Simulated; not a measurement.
**Ti2W: one candidate of a structure search**

Aim: relax a trial structure of Ti2W and see where it ends.

Computed with an electronic-structure code (DFT PBE, scalar-relativistic, plane waves, PAW, unless a step's input says otherwise).

1 further run of the same task is left out (it didn't finish).

### Step 1. Starting point

It takes space group P6_3/mmc (No. 194, hexagonal). Conventional cell: a = 2.794 Å, b = 2.794 Å, c = 13.563 Å, α = 90.00°, β = 90.00°, γ = 120.00°. Around Ti (site symmetry 3m) lie 9 Ti at 2.78 to 2.79 Å and 3 W at 2.78 Å. W (site symmetry -6m2) has 6 Ti at 2.78 Å and 6 W at 2.79 Å as nearest neighbours.

Structure file:

```cif
data_structure
_symmetry_space_group_name_H-M 'P 1'
_symmetry_Int_Tables_number 1
_cell_length_a 2.7944
_cell_length_b 2.7944
_cell_length_c 13.5625
_cell_angle_alpha 90.000
_cell_angle_beta 90.000
_cell_angle_gamma 120.000
_cell_volume 91.72
loop_
_atom_site_label
_atom_site_type_symbol
_atom_site_fract_x
_atom_site_fract_y
_atom_site_fract_z
_atom_site_occupancy
Ti1 Ti 0.33333 0.66667 0.08333 1
Ti2 Ti 0.33333 0.66667 0.41667 1
Ti3 Ti 0.66667 0.33333 0.58333 1
Ti4 Ti 0.66667 0.33333 0.91667 1
W1 W 0.33333 0.66667 0.75000 1
W2 W 0.66667 0.33333 0.25000 1
```

The start is an ordering of an alloy on its end members' structure types: elements ordered on the sites of the Fe type, Ti/W on Fe (P6_3/mmc, No. 194).

### Step 2. Probe: one point on a coarse mesh

Input file input.yaml:

```yaml
crystal:
  lattice:
    - [2.79442475, 0.0, 0.0]
    - [-1.39721237, 2.42004282, 0.0]
    - [0.0, 0.0, 13.56254504]
  atoms:
    - { symbol: Ti, position: [0.33333333, 0.66666667, 0.08333333] }
    - { symbol: Ti, position: [0.33333333, 0.66666667, 0.41666667] }
    - { symbol: Ti, position: [0.66666667, 0.33333333, 0.58333333] }
    - { symbol: Ti, position: [0.66666667, 0.33333333, 0.91666667] }
    - { symbol: W, position: [0.33333333, 0.66666667, 0.75] }
    - { symbol: W, position: [0.66666667, 0.33333333, 0.25] }
basis:
  ecutwfc: 420
kpoints:
  mp_grid: { grid: [6, 6, 2] }
hamiltonian:
  xc: pbe
scf:
  occupations: { method: gaussian, width: 0.1 }
  lower_state_search: "off"
output:
  forces: true
  stress: true
  eigenvalues: true
```

Started as:

```
dft run input.yaml --threads 1 --pin off --max-ram 2560MiB --backend cpu --events-out ev --progress --plain --runs-dir out
```

The program printed, cut to the lines that bear on the results:

```text
[...]
SCF converged after 7 iterations
Free energy (F): -30766.529767 eV
[...]
E sigma→0 (E₀):  -30766.505038 eV
Entropy (-TS):   -0.049458 eV (-8.243 meV/atom)
Fermi energy:    18.064104 eV
[...]
--- Forces (eV/Å), atoms counted from 1 ---
  atom   1  Ti    -0.00000000    -0.00000000    -0.56168040
  atom   2  Ti    -0.00000000    -0.00000000     0.56168040
  atom   3  Ti     0.00000000     0.00000000    -0.56168040
  atom   4  Ti     0.00000000     0.00000000     0.56168040
  atom   5  W     -0.00000000    -0.00000000    -0.00000000
  atom   6  W      0.00000000     0.00000000     0.00000000
[...]
--- Stress (GPa, compression-positive) ---
       16.515278      -0.000000      -0.000000
       -0.000000      16.515278      -0.000000
       -0.000000      -0.000000      22.678063
  P = ⅓ Tr σ = 18.5695 GPa (185.695 kbar)
--- Band table (eV; the first three rows and the last of 14) ---
[...]
```

Run time: 3.5 s. Hardware: 1 thread of Intel Xeon Platinum 8259CL at 2.50GHz (Skylake/Cascade Lake), shared host; peak memory 0.43 GiB.

Read-out: pressure 18.6 GPa, largest force 0.56 eV/Å, gap on this mesh none (metal). A guess like this is first relaxed loosely on the coarse mesh.

### Step 3. A loose first relaxation

input.yaml, as its differences from that of step 2:

```diff
@@ -25 +25,6 @@
   eigenvalues: true
+relax:
+  adjacent_minimum: "off"
+  f_tol: 0.04
+  max_steps: 70
+  cell: { stress_tol: 0.4 }
```

Started as:

```
dft run input.yaml --threads 1 --pin off --max-ram 2560MiB --backend cpu --events-out ev --progress --plain --runs-dir out
```

The program printed:

```text
Warning: RAYON_NUM_THREADS=1 ignored (pool sized by the plan → 1); use --threads N
Engine: dft, x86_64-unknown-linux-gnu
Pseudopotentials: kind: paw
Pseudopotential: Ti, paw, valence charge 12, recommended cutoff 420 eV (normal), Ti.paw
Pseudopotential: W, paw, valence charge 14, recommended cutoff 420 eV (normal), W.paw
Functional definition: PBE
  parameter kappa = 0.804
  parameter beta = 0.06672455060314922
  exchange = pbe_x(kappa = kappa, mu = beta*pi^2/3)
  correlation = pbe_c(beta = beta)
Crystal: 6 atoms, lattice volume = 91.718 Å³
Basis set: ecut = 420 eV, 1821 PW (Γ), exchange–correlation on 40×40×192 points (8 copies of the dense FFT grid, shifted against one another)
Bands: 46, of which v1, the nominal top of the filled ones, is band 38 counted from 1 (37 counted from 0)
Symmetry: 24 space group operations
Space group: P63/mmc (ITA 194), of the structure as read, at distance tolerance 4.5e-5 Å
k-points: 14 of 72
Non-local potential: Ti, projectors of the file, l = 0: 3, l = 1: 2, l = 2: 3, l = 3: 1
Non-local potential: W, projectors of the file, l = 0: 3, l = 1: 2, l = 2: 2, l = 3: 1
PAW form: soft (Blöchl's): semilocal exchange-correlation on the pseudo side does not see the compensation charge
PAW one-centre angular grid: Ti, 590 points (default); XC on 64 Gauss nodes
PAW one-centre angular grid: W, 590 points (default); XC on 64 Gauss nodes
Initial density: superposition of atomic densities (neutral atoms: chi_scale 0, normalization atom), corrected by the library's trained network
Initial wavefunctions: pseudopotential atomic-orbital guess
Functional: x = pbe(κ = 0.804, μ = 0.2195149727645171), c = pbe(β = 0.06672455060314922)
SCF iter   1: F=—  HF=-30766.543166 eV  |F-HF|=—  |Δ(HF+E_count)|=         —  Δρ=8.86e-3  dr2=6.14e-2  ethr=1.77e-3  ⟨swp⟩=6.0  Hψ=2637  notcnv=0
preconditioner: auto → Kerker (q_TF=auto, 2.644 Å⁻¹)  [metal: Δε(μ)=0.077 eV  Ē_g=3.267 eV  σ=0.100 eV  W_gap=0.41  n_scr=28 (ndim 8)  ℏωp=20.5 eV  f_vac=0.000  D(μ)=9.71/eV (n_scr^D=108)]
SCF iter   2: F=—  HF=-30766.534803 eV  |F-HF|=—  |Δ(HF+E_count)|=   8.36e-3  Δρ=5.08e-3  dr2=2.34e-2  ethr=8.08e-5  ⟨swp⟩=1.0  Hψ=756  notcnv=0
SCF iter   3: F=—  HF=-30766.530008 eV  |F-HF|=—  |Δ(HF+E_count)|=   4.79e-3  Δρ=7.22e-4  dr2=1.22e-3  ethr=3.08e-5  ⟨swp⟩=2.0  Hψ=786  notcnv=0
SCF iter   4: F=—  HF=-30766.529858 eV  |F-HF|=—  |Δ(HF+E_count)|=   1.50e-4  Δρ=2.01e-4  dr2=4.86e-5  ethr=1.61e-6  ⟨swp⟩=2.1  Hψ=771  notcnv=0
SCF iter   5: F=—  HF=-30766.529767 eV  |F-HF|=—  |Δ(HF+E_count)|=   9.15e-5  Δρ=5.94e-5  dr2=2.64e-6  ethr=6.39e-8  ⟨swp⟩=2.1  Hψ=797  notcnv=0
SCF iter   6: F=—  HF=-30766.529767 eV  |F-HF|=—  |Δ(HF+E_count)|=   2.36e-7  Δρ=1.25e-5  dr2=1.43e-7  ethr=3.48e-9  ⟨swp⟩=2.3  Hψ=767  notcnv=0
SCF iter   7: F=-30766.529767 eV  HF=-30766.529767 eV  |F-HF|=3.53e-9  |Δ(HF+E_count)|=   1.90e-8  Δρ=2.43e-6  dr2=5.28e-9  ethr=1.32e-10  ⟨swp⟩=8.3  Hψ=2160  notcnv=0
SCF 1 converged in 7 iterations: F = -30766.529767 eV  dr2 = 5.28e-9
relax step   1: F+E_penalty+E_count = -30766.52976665 eV  Δ(F+E_penalty+E_count) = +0.000e0 eV  max|allowed force component| = 5.617e-1 eV/Å  Δτ_max = 0.0000 Å  P = +18.570 GPa  Ω = 91.718 Å³  (7 SCF iters, dr2 threshold 1.00e-7 eV, accepted)
Crystal: 6 atoms, lattice volume = 102.787 Å³
Basis set: ecut = 420 eV, 2015 PW (Γ), exchange–correlation on 40×40×192 points (8 copies of the dense FFT grid, shifted against one another)
Initial density: handed on by an earlier stage of this run
Initial wavefunctions: those handed on with the density
SCF iter   1: F=—  HF=-30767.222713 eV  |F-HF|=—  |Δ(HF+E_count)|=         —  Δρ=2.15e-2  dr2=2.66e0  ethr=3.10e-3  ⟨swp⟩=9.6  Hψ=2464  notcnv=0
preconditioner: auto → Kerker (q_TF=auto, 2.594 Å⁻¹)  [metal: Δε(μ)=0.081 eV  Ē_g=3.040 eV  σ=0.100 eV  W_gap=0.38  n_scr=28 (ndim 8)  ℏωp=19.4 eV  f_vac=0.000  D(μ)=5.43/eV (n_scr^D=66)]
SCF iter   2: F=—  HF=-30767.071995 eV  |F-HF|=—  |Δ(HF+E_count)|=   1.51e-1  Δρ=9.39e-3  dr2=6.30e-1  ethr=3.10e-3  ⟨swp⟩=2.4  Hψ=801  notcnv=0  defer=16
SCF iter   3: F=—  HF=-30767.027273 eV  |F-HF|=—  |Δ(HF+E_count)|=   4.47e-2  Δρ=2.12e-3  dr2=5.86e-3  ethr=8.29e-4  ⟨swp⟩=2.3  Hψ=785  notcnv=0  defer=20
SCF iter   4: F=—  HF=-30767.026588 eV  |F-HF|=—  |Δ(HF+E_count)|=   6.86e-4  Δρ=6.14e-4  dr2=3.08e-3  ethr=7.71e-6  ⟨swp⟩=2.1  Hψ=909  notcnv=0  defer=20
SCF iter   5: F=—  HF=-30767.026335 eV  |F-HF|=—  |Δ(HF+E_count)|=   2.53e-4  Δρ=1.82e-4  dr2=2.26e-4  ethr=4.05e-6  ⟨swp⟩=1.1  Hψ=630  notcnv=0  defer=20
SCF iter   6: F=—  HF=-30767.026287 eV  |F-HF|=—  |Δ(HF+E_count)|=   4.76e-5  Δρ=3.36e-5  dr2=1.40e-6  ethr=2.98e-7  ⟨swp⟩=1.9  Hψ=681  notcnv=0  defer=20
SCF iter   7: F=-30767.026287 eV  HF=-30767.026288 eV  |F-HF|=4.73e-8  |Δ(HF+E_count)|=   2.16e-7  Δρ=9.50e-6  dr2=7.27e-8  ethr=7.89e-10  ⟨swp⟩=17.4  Hψ=2814  notcnv=0
the search or the solves at the SCF's close seem to have found levels that the self-consistency loop had missed (the run counts 1). By its estimate they hold under 1e-12 electrons; where the run keeps them, the occupations were computed again with them
SCF 2 converged in 7 iterations: F = -30767.026287 eV  dr2 = 7.27e-8
relax step   2: F+E_penalty+E_count = -30767.02628750 eV  Δ(F+E_penalty+E_count) = -4.965e-1 eV  max|allowed force component| = 2.378e-1 eV/Å  Δτ_max = 0.0367 Å  P = -3.357 GPa  Ω = 102.787 Å³  energy of the carried Pulay correction = -2.533e-3 eV  (7 SCF iters, dr2 threshold 6.00e-7 eV, accepted)
Crystal: 6 atoms, lattice volume = 100.912 Å³
Basis set: ecut = 420 eV, 1991 PW (Γ), exchange–correlation on 40×40×192 points (8 copies of the dense FFT grid, shifted against one another)
iter 1 solved again at ethr=7.67e-5 eV; its pass at ethr=3.10e-3 eV (dr2=5.83e-2 eV) is discarded
SCF iter   1: F=—  HF=-30767.066508 eV  |F-HF|=—  |Δ(HF+E_count)|=         —  Δρ=3.55e-3  dr2=5.83e-2  ethr=7.67e-5  ⟨swp⟩=1.0  Hψ=2910  notcnv=0
preconditioner: auto → Kerker (q_TF=auto, 2.602 Å⁻¹)  [metal: Δε(μ)=0.006 eV  Ē_g=2.978 eV  σ=0.100 eV  W_gap=0.03  n_scr=28 (ndim 8)  ℏωp=19.6 eV  f_vac=0.000  D(μ)=9.58/eV (n_scr^D=108)]
SCF iter   2: F=—  HF=-30767.063349 eV  |F-HF|=—  |Δ(HF+E_count)|=   3.16e-3  Δρ=1.57e-3  dr2=1.16e-2  ethr=7.67e-5  ⟨swp⟩=1.1  Hψ=646  notcnv=0
SCF iter   3: F=—  HF=-30767.062469 eV  |F-HF|=—  |Δ(HF+E_count)|=   8.79e-4  Δρ=2.26e-4  dr2=8.04e-5  ethr=1.53e-5  ⟨swp⟩=1.6  Hψ=667  notcnv=0
SCF iter   4: F=—  HF=-30767.062478 eV  |F-HF|=—  |Δ(HF+E_count)|=   9.09e-6  Δρ=6.12e-5  dr2=4.26e-6  ethr=1.06e-7  ⟨swp⟩=2.1  Hψ=861  notcnv=0
iter 5 did not close the SCF: its close was put off for the readings that it lacked (scf_convergence_deferred on its scf_iter line)
SCF iter   5: F=-30767.062478 eV  HF=-30767.062478 eV  |F-HF|=8.78e-8  |Δ(HF+E_count)|=   5.91e-7  Δρ=1.14e-5  dr2=1.86e-7  ethr=5.61e-9  ⟨swp⟩=2.1  Hψ=798  notcnv=0
SCF iter   6: F=-30767.062478 eV  HF=-30767.062478 eV  |F-HF|=4.89e-9  |Δ(HF+E_count)|=   1.39e-8  Δρ=2.31e-6  dr2=8.04e-9  ethr=2.44e-10  ⟨swp⟩=4.5  Hψ=2470  notcnv=0
the search or the solves at the SCF's close seem to have found levels that the self-consistency loop had missed (the run counts 1). By its estimate they hold under 1e-12 electrons; where the run keeps them, the occupations were computed again with them
SCF 3 converged in 6 iterations: F = -30767.062478 eV  dr2 = 8.04e-9
relax step   3: F+E_penalty+E_count = -30767.06247777 eV  Δ(F+E_penalty+E_count) = -3.619e-2 eV  max|allowed force component| = 9.704e-2 eV/Å  Δτ_max = 0.0092 Å  P = -0.356 GPa  Ω = 100.912 Å³  energy of the carried Pulay correction = -2.124e-3 eV  (6 SCF iters, dr2 threshold 6.00e-7 eV, accepted)
Crystal: 6 atoms, lattice volume = 100.901 Å³
iter 1 solved again at ethr=2.67e-5 eV; its pass at ethr=3.10e-3 eV (dr2=2.03e-2 eV) is discarded
SCF iter   1: F=—  HF=-30767.067401 eV  |F-HF|=—  |Δ(HF+E_count)|=         —  Δρ=1.70e-3  dr2=2.05e-2  ethr=2.67e-5  ⟨swp⟩=2.3  Hψ=2902  notcnv=0
preconditioner: auto → Kerker (q_TF=auto, 2.602 Å⁻¹)  [metal: Δε(μ)=0.022 eV  Ē_g=2.999 eV  σ=0.100 eV  W_gap=0.12  n_scr=28 (ndim 8)  ℏωp=19.6 eV  f_vac=0.000  D(μ)=9.09/eV (n_scr^D=108)]
SCF iter   2: F=—  HF=-30767.066199 eV  |F-HF|=—  |Δ(HF+E_count)|=   1.20e-3  Δρ=8.86e-4  dr2=5.88e-3  ethr=2.67e-5  ⟨swp⟩=1.0  Hψ=644  notcnv=0
SCF iter   3: F=—  HF=-30767.065553 eV  |F-HF|=—  |Δ(HF+E_count)|=   6.47e-4  Δρ=1.48e-4  dr2=1.03e-4  ethr=7.73e-6  ⟨swp⟩=1.4  Hψ=661  notcnv=0
SCF iter   4: F=—  HF=-30767.065587 eV  |F-HF|=—  |Δ(HF+E_count)|=   3.49e-5  Δρ=5.02e-5  dr2=4.12e-6  ethr=1.35e-7  ⟨swp⟩=1.9  Hψ=760  notcnv=0
iter 5 did not close the SCF: its close was put off for the readings that it lacked (scf_convergence_deferred on its scf_iter line)
SCF iter   5: F=-30767.065586 eV  HF=-30767.065586 eV  |F-HF|=1.29e-7  |Δ(HF+E_count)|=   9.43e-7  Δρ=1.64e-5  dr2=2.76e-7  ethr=5.43e-9  ⟨swp⟩=2.0  Hψ=1096  notcnv=0
SCF iter   6: F=-30767.065586 eV  HF=-30767.065586 eV  |F-HF|=5.97e-9  |Δ(HF+E_count)|=   6.14e-8  Δρ=3.29e-6  dr2=1.26e-8  ethr=3.64e-10  ⟨swp⟩=3.6  Hψ=2579  notcnv=0
SCF 4 converged in 6 iterations: F = -30767.065586 eV  dr2 = 1.26e-8
relax step   4: F+E_penalty+E_count = -30767.06558639 eV  Δ(F+E_penalty+E_count) = -3.109e-3 eV  max|allowed force component| = 2.140e-2 eV/Å  Δτ_max = 0.0063 Å  P = -0.233 GPa  Ω = 100.901 Å³  energy of the carried Pulay correction = -2.122e-3 eV  (6 SCF iters, dr2 threshold 6.00e-7 eV, accepted)
Initial wavefunctions: pseudopotential atomic-orbital guess (no wavefunctions were taken with the density)
iter 1 solved again at ethr=3.65e-7 eV; its pass at ethr=3.10e-3 eV (dr2=2.77e-4 eV) is discarded
SCF iter   1: F=—  HF=-30767.067515 eV  |F-HF|=—  |Δ(HF+E_count)|=         —  Δρ=4.36e-4  dr2=6.63e-6  ethr=3.65e-7  ⟨swp⟩=3.2  Hψ=4112  notcnv=0
preconditioner: auto → Kerker (q_TF=auto, 2.602 Å⁻¹)  [metal: Δε(μ)=0.022 eV  Ē_g=2.993 eV  σ=0.100 eV  W_gap=0.12  n_scr=28 (ndim 8)  ℏωp=19.6 eV  f_vac=0.000  D(μ)=9.25/eV (n_scr^D=108)]
SCF iter   2: F=—  HF=-30767.067847 eV  |F-HF|=—  |Δ(HF+E_count)|=   3.31e-4  Δρ=2.23e-4  dr2=1.84e-6  ethr=8.72e-9  ⟨swp⟩=1.6  Hψ=692  notcnv=0
SCF iter   3: F=—  HF=-30767.067940 eV  |F-HF|=—  |Δ(HF+E_count)|=   9.37e-5  Δρ=4.24e-6  dr2=8.56e-9  ethr=2.43e-9  ⟨swp⟩=2.7  Hψ=1181  notcnv=0
iter 4 did not close the SCF: its close was put off for the readings that it lacked (scf_convergence_deferred on its scf_iter line)
SCF iter   4: F=-30767.067940 eV  HF=-30767.067940 eV  |F-HF|=2.76e-10  |Δ(HF+E_count)|=   4.38e-9  Δρ=1.55e-6  dr2=1.75e-9  ethr=1.13e-11  ⟨swp⟩=2.6  Hψ=1029  notcnv=0
iter 5 did not close the SCF: its close was put off for the readings that it lacked (scf_convergence_deferred on its scf_iter line)
SCF iter   5: F=-30767.067940 eV  HF=-30767.067940 eV  |F-HF|=8.00e-11  |Δ(HF+E_count)|=  2.15e-10  Δρ=2.25e-7  dr2=1.12e-10  ethr=2.30e-12  ⟨swp⟩=2.0  Hψ=812  notcnv=0
SCF iter   6: F=-30767.067940 eV  HF=-30767.067940 eV  |F-HF|=2.18e-11  |Δ(HF+E_count)|=  1.46e-11  Δρ=8.21e-8  dr2=2.17e-11  ethr=1.00e-12  ⟨swp⟩=2.2  Hψ=1491  notcnv=0
SCF 5 converged in 6 iterations: F = -30767.067940 eV  dr2 = 2.17e-11
relax step   5: F+E_penalty+E_count = -30767.06794036 eV  Δ(F+E_penalty+E_count) = -2.354e-3 eV  max|allowed force component| = 2.161e-2 eV/Å  Δτ_max = 0.0000 Å  P = -0.211 GPa  Ω = 100.901 Å³  stress off target by 2.18e-1 GPa  SCF on the basis re-selected at this cell (its energy is not comparable with the rows above)  (6 SCF iters)
basis re-selected at this cell: Δ(F+E_penalty+E_count) = -2.354e-3 eV, ΔP = +0.022 GPa vs the last step (what re-selecting the basis moved, of the pressure what is left beyond the Pulay correction that the steps carried, after the strain that the cell walked since its last selection, with what the two solves' SCF thresholds leave and, on support functions, any second-order correction that the steps lacked; it is no measure of the basis error at this ecutwfc). This SCF's stress stands 2.18e-1 GPa from its target on what of the cell is left free (relax.cell.stress_tol is 4.00e-1 GPa) and its largest allowed force component is 2.16e-2 eV/Å (relax.f_tol is 4.00e-2 eV/Å): within both
SCF converged after 6 iterations
Free energy (F): -30767.067940 eV
Harris-Foulkes:  -30767.067940 eV  (|F-HF|=2.18e-11)
Internal energy: -30767.021693 eV  (E = F + TS)
E sigma→0 (E₀):  -30767.044817 eV
Entropy (-TS):   -0.046247 eV (-7.708 meV/atom)
Fermi energy:    16.147676 eV
--- Per-component energies (eV) ---
  E_band       = -821.635174
  E_kinetic    = 1987.682821
  E_local      = -4510.253686  (includes V_loc(G=0)·N_el)
  E_nonlocal   = 34.231755
  E_hartree    = 1781.905976
  E_xc         = -922.565649
  E_vxc        = -963.896654  (∫ρ·V_xc dr)
  E_paw        = -21315.234963  (= ΣΔE_a)
  E_vpaw       = -933.211768  (= ΣTr[D̂ρ^β])
  E_aug_tail   = 0.000350  (compensation charges beyond the density's cutoff)
  E_ewald      = -7822.788297
  E_smearing   = -0.046247  (= −TS)
  E_closure    = 0.000000  (closes the sum)
  Σ components = -30767.067940   (vs F -30767.067940, Δ=0.00e0)
--- Forces (eV/Å), atoms counted from 1 ---
  atom   1  Ti    -0.00000000     0.00000000     0.02161294
  atom   2  Ti    -0.00000000     0.00000000    -0.02161294
  atom   3  Ti     0.00000000    -0.00000000     0.02161294
  atom   4  Ti     0.00000000    -0.00000000    -0.02161294
  atom   5  W     -0.00000000     0.00000000     0.00000000
  atom   6  W      0.00000000    -0.00000000    -0.00000000
  max |Σ_I F_I| component: 4.63e-17 eV/Å
--- Stress (GPa, compression-positive) ---
       -0.217502      -0.000000      -0.000000
       -0.000000      -0.217502      -0.000000
       -0.000000      -0.000000      -0.197919
  P = ⅓ Tr σ = -0.2110 GPa (-2.110 kbar)
--- Band table (eV; the first three rows and the last of 14) ---
  k-point 0: bands = ["-57.4574", "-57.4574", "-40.5546", "-40.5542", "-40.4797", "-40.4793", "-21.7657", "-21.7649", "-21.2427", "-21.2427", "-21.2427", "-21.2427", "-16.9793", "-16.9562", "-16.5887", "-16.5657", "-16.4801", "-16.4801", "-16.4797", "-16.4797", "-16.4307", "-16.4307", "-16.4304", "-16.4304", "8.6363", "8.9432", "10.7584", "11.3925", "12.4539", "12.6008", "15.1379", "15.5071", "15.8238", "15.9336", "15.9336", "15.9871", "15.9871", "16.3375", "16.6275", "16.6464", "16.7840", "16.7840", "17.0196", "17.0196", "17.0729", "17.0729"]
  k-point 1: bands = ["-57.4574", "-57.4574", "-40.5544", "-40.5544", "-40.4795", "-40.4795", "-21.7653", "-21.7653", "-21.2427", "-21.2427", "-21.2427", "-21.2427", "-16.9681", "-16.9681", "-16.5769", "-16.5769", "-16.4799", "-16.4799", "-16.4799", "-16.4799", "-16.4306", "-16.4306", "-16.4306", "-16.4306", "8.7726", "8.7726", "11.0883", "11.0883", "12.5108", "12.5108", "15.3457", "15.3457", "15.9595", "15.9595", "15.9595", "15.9595", "16.1163", "16.1163", "16.5890", "16.5890", "16.8629", "16.8629", "16.8629", "16.8629", "17.2191", "17.2191"]
  k-point 2: bands = ["-57.4401", "-57.4401", "-40.5251", "-40.5248", "-40.4591", "-40.4588", "-21.7322", "-21.7317", "-21.4663", "-21.4663", "-21.2945", "-21.2945", "-16.9384", "-16.9248", "-16.6716", "-16.6605", "-16.5794", "-16.5752", "-16.5448", "-16.5389", "-16.5208", "-16.5203", "-16.4599", "-16.4593", "9.5913", "9.8987", "11.4297", "12.2187", "13.0943", "13.0973", "14.6687", "15.0505", "15.1702", "15.2078", "15.2705", "15.6829", "16.1627", "16.3870", "16.6052", "16.7608", "16.7834", "16.8870", "16.9368", "17.1557", "17.2979", "17.4510"]
  k-point 13: bands = ["-57.3794", "-57.3794", "-40.4034", "-40.4034", "-40.4034", "-40.4034", "-21.8500", "-21.8500", "-21.8442", "-21.8442", "-21.6136", "-21.6136", "-16.9308", "-16.9308", "-16.9260", "-16.9260", "-16.9188", "-16.9188", "-16.8123", "-16.8123", "-16.6248", "-16.6248", "-16.6179", "-16.6179", "13.5873", "13.5873", "14.0862", "14.0862", "14.1269", "14.1269", "14.2556", "14.2556", "14.2728", "14.2728", "14.8198", "14.8198", "15.6838", "15.6838", "15.8216", "15.8216", "16.1759", "16.1759", "17.2516", "17.2516", "17.6870", "17.6870"]
--- Relaxed structure (4 steps of the walk, 4 accepted, 1 SCFs on fresh bases) ---
  F+E_penalty+E_count = -30767.06794036 eV   max|allowed force component| = 2.161e-2 eV/Å   (the final SCF, on the basis selected at the relaxed cell)
  cell:  # Å, volume = 100.9009 Å³
    - [2.8563642160263543, -2.9507372051212956e-9, 3.1823607972153237e-34]
    - [-1.4281821054577637, 2.4736839750150135, -1.5911803957605993e-34]
    - [7.72268275746831e-34, 0.0, 14.280300592380346]
  atoms:
    - { symbol: Ti, position: [0.33333333333333326, 0.6666666666666665, 0.08176897914138335] }
    - { symbol: Ti, position: [0.33333333333333326, 0.6666666666666665, 0.41823102085861663] }
    - { symbol: Ti, position: [0.6666666666666666, 0.33333333333333326, 0.5817689791413833] }
    - { symbol: Ti, position: [0.6666666666666666, 0.33333333333333326, 0.9182310208586167] }
    - { symbol: W, position: [0.33333333333333326, 0.6666666666666665, 0.7499999999999999] }
    - { symbol: W, position: [0.6666666666666666, 0.33333333333333326, 0.25] }
```

It took 20 s on 1 thread of Intel Xeon Platinum 8259CL at 2.50GHz (Skylake/Cascade Lake), shared host; peak memory 0.46 GiB.

Relaxation path:

```
step  energy from step 1 (eV/cell)  largest force component (eV/Å)  pressure (GPa)  volume (Å³)
   1                        0.0000                          0.5617           18.57        91.72
   2                       -0.4965                          0.2378           -3.36       102.79
   3                       -0.5327                          0.0970           -0.36       100.91
   4                       -0.5358                          0.0214           -0.23       100.90
   5                       -0.5382                          0.0216           -0.21       100.90
```

Step 1 is the start. Step 5 repeats the geometry before it on a plane-wave basis chosen anew for that cell, so its energy need not be comparable with the rows above.

|  | before | after | change |
| --- | --- | --- | --- |
| a (Å) | 2.794 | 2.856 | +2.2 % |
| b (Å) | 2.794 | 2.856 | +2.2 % |
| c (Å) | 13.563 | 14.280 | +5.3 % |
| volume (Å³/atom) | 15.29 | 16.82 | +10.0 % |
| shortest distance (Å) | 2.777 | 2.856 | +2.9 % |
| space group (0.01 Å) | P6_3/mmc | P6_3/mmc | same |

Forces and stress were held to the start's 24 operations: a distortion of lower symmetry was not tested.

(Part 1 of 2 ends here.)
